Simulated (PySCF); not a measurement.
# C2H5GeN (SMILES C1=[N][GeH2][CH2]1) at 3 levels

We compute a comparison of 3 runs (CAM-B3LYP/def2-SVP, PBE0/def2-SVP, wB97M-V/def2-SVP) of C2H5GeN. 

The calculation is run with PySCF 2.14.0.

**1. The molecule**

C2H5GeN has 9 atoms, charge 0, and is taken as a singlet. As SMILES, `C1=[N][GeH2][CH2]1`. The coordinates come from a PBE0-D4/def2-TZVP relaxation.

Bond lengths: C1–N2 1.278 Å, N2–Ge3 1.910 Å, C1–C4 1.512 Å, Ge3–C4 1.983 Å, C1–H5 1.098 Å, Ge3–H6 1.538 Å, Ge3–H7 1.538 Å, C4–H8 1.092 Å, C4–H9 1.092 Å. Some angles: C1–N2–Ge3 89.9°, N2–C1–C4 114.8°, N2–Ge3–C4 74.4°, C1–C4–Ge3 80.9°, N2–C1–H5 121.7°, C4–C1–H5 123.5°, N2–Ge3–H6 115.0°, N2–Ge3–H7 115.0°, C4–Ge3–H6 118.6°, C4–Ge3–H7 118.6°.

**2. A single-point energy at CAM-B3LYP/def2-SVP (run 1)**

File calc.py:

```python
from pyscf import gto, dft

mol = gto.M(
    atom=[
    ('C', (-0.186800, -0.549700, -1.075100)),
    ('N', (1.035900, -0.182500, -1.141500)),
    ('Ge', (0.903900, 0.560600, 0.613000)),
    ('C', (-0.885400, -0.197100, 0.218500)),
    ('H', (-0.675600, -1.079500, -1.903400)),
    ('H', (1.056500, 2.089100, 0.684100)),
    ('H', (1.776000, -0.127000, 1.676700)),
    ('H', (-1.720500, 0.497400, 0.107000)),
    ('H', (-1.215600, -1.057700, 0.803700)),
],
    verbose=4,
    max_memory=1860,
    spin=0,
    basis='def2-svp',
)

mf = dft.RKS(mol, xc='cam-b3lyp')
mf.grids.level = 5
mf.conv_tol = 1e-10
mf.kernel()
if not mf.converged:
    mf = mf.newton().run(mf.mo_coeff, mf.mo_occ)

etot = mf.e_tot
print('E = %.10f Eh' % etot)
```

The run is started by

```
$ OMP_NUM_THREADS=1 python calc.py
```

The log of the run:

```text
PySCF version 2.14.0

[... 79 lines left out ...]
converged SCF energy = -2210.6054207278
E = -2210.6054207278 Eh
```

Wall time 43 s (1 thread of Intel Xeon Platinum 8259CL at 2.50GHz (Skylake/Cascade Lake), shared host); peak memory 0.52 GiB.

**3. A single-point energy at PBE0/def2-SVP (run 2)**

File input.py:

```python
from pyscf import gto, dft

molecule = gto.Mole()
molecule.atom = [
    ('C', (-0.186800, -0.549700, -1.075100)),
    ('N', (1.035900, -0.182500, -1.141500)),
    ('Ge', (0.903900, 0.560600, 0.613000)),
    ('C', (-0.885400, -0.197100, 0.218500)),
    ('H', (-0.675600, -1.079500, -1.903400)),
    ('H', (1.056500, 2.089100, 0.684100)),
    ('H', (1.776000, -0.127000, 1.676700)),
    ('H', (-1.720500, 0.497400, 0.107000)),
    ('H', (-1.215600, -1.057700, 0.803700)),
]
molecule.basis = 'def2-svp'
molecule.charge = 0
molecule.verbose = 3
molecule.max_memory = 1860
molecule.build()

ks = dft.RKS(molecule, xc='pbe0')
ks.grids.level = 5
ks.conv_tol = 1e-10
ks.kernel()
if not ks.converged:
    ks = ks.newton().run(ks.mo_coeff, ks.mo_occ)

etot = ks.e_tot
print(f'total energy: {etot:.8f} hartree')
```

The run is started by

```
$ OMP_NUM_THREADS=1 python input.py
```

The log of the run:

```text
converged SCF energy = -2210.1418118387
total energy: -2210.14181184 hartree
```

Wall time 22 s (1 thread of Intel Xeon Platinum 8259CL at 2.50GHz (Skylake/Cascade Lake), shared host); peak memory 0.52 GiB.

**4. The energy at wB97M-V/def2-SVP (run 3)**

File input.py:

```python
from pyscf import gto, dft

system = gto.M(
    atom='''
C     -0.186800    -0.549700    -1.075100
N      1.035900    -0.182500    -1.141500
Ge     0.903900     0.560600     0.613000
C     -0.885400    -0.197100     0.218500
H     -0.675600    -1.079500    -1.903400
H      1.056500     2.089100     0.684100
H      1.776000    -0.127000     1.676700
H     -1.720500     0.497400     0.107000
H     -1.215600    -1.057700     0.803700
''',
    max_memory=1860,
    verbose=4,
    basis='def2-svp',
    spin=0,
)

ks = dft.RKS(system, xc='wb97m-v')
ks.conv_tol = 1e-10
ks.grids.level = 5
ks.nlcgrids.level = 1
ks.kernel()
if not ks.converged:
    ks = ks.newton().run(ks.mo_coeff, ks.mo_occ)

e_final = ks.e_tot
print(f'total energy: {e_final:.8f} hartree')
```

The run is started by

```
$ OMP_NUM_THREADS=1 python input.py
```

The log of the run:

```text
PySCF version 2.14.0

[... 91 lines left out ...]
converged SCF energy = -2210.38334984852
total energy: -2210.38334985 hartree
```

Wall time 2.6 min (1 thread of Intel Xeon Platinum 8259CL at 2.50GHz (Skylake/Cascade Lake), shared host); peak memory 0.57 GiB.

**5. All runs side by side**

| run | level | nlc grid | energy (Eh) | dipole moment (D) | HOMO energy (eV) | LUMO energy (eV) | wall time |
| --- | --- | --- | --- | --- | --- | --- | --- |
| 1 | CAM-B3LYP/def2-SVP | – | -2210.605421 | 2.45 | -8.21 | 1.20 | 43 s |
| 2 | PBE0/def2-SVP | – | -2210.141812 | 2.44 | -6.86 | -0.12 | 22 s |
| 3 | wB97M-V/def2-SVP | 1 | -2210.383350 | 2.43 | -9.15 | 2.07 | 2.6 min |

**6. Outcome**

```
            quantity           value
 run 3: total energy  -2210.38335 Eh
run 3: dipole moment          2.43 D
  run 3: HOMO energy        -9.15 eV
  run 3: LUMO energy         2.07 eV
run 3: HOMO–LUMO gap        11.22 eV
```

The dipole moment (its size) runs from 2.43 D (wB97M-V/def2-SVP) to 2.45 D (CAM-B3LYP/def2-SVP). The HOMO–LUMO gap runs from 6.75 eV (PBE0/def2-SVP) to 11.22 eV (wB97M-V/def2-SVP). Totals of different functionals can't be ranked against each other. All runs together took 3.7 min, the longest 2.6 min.
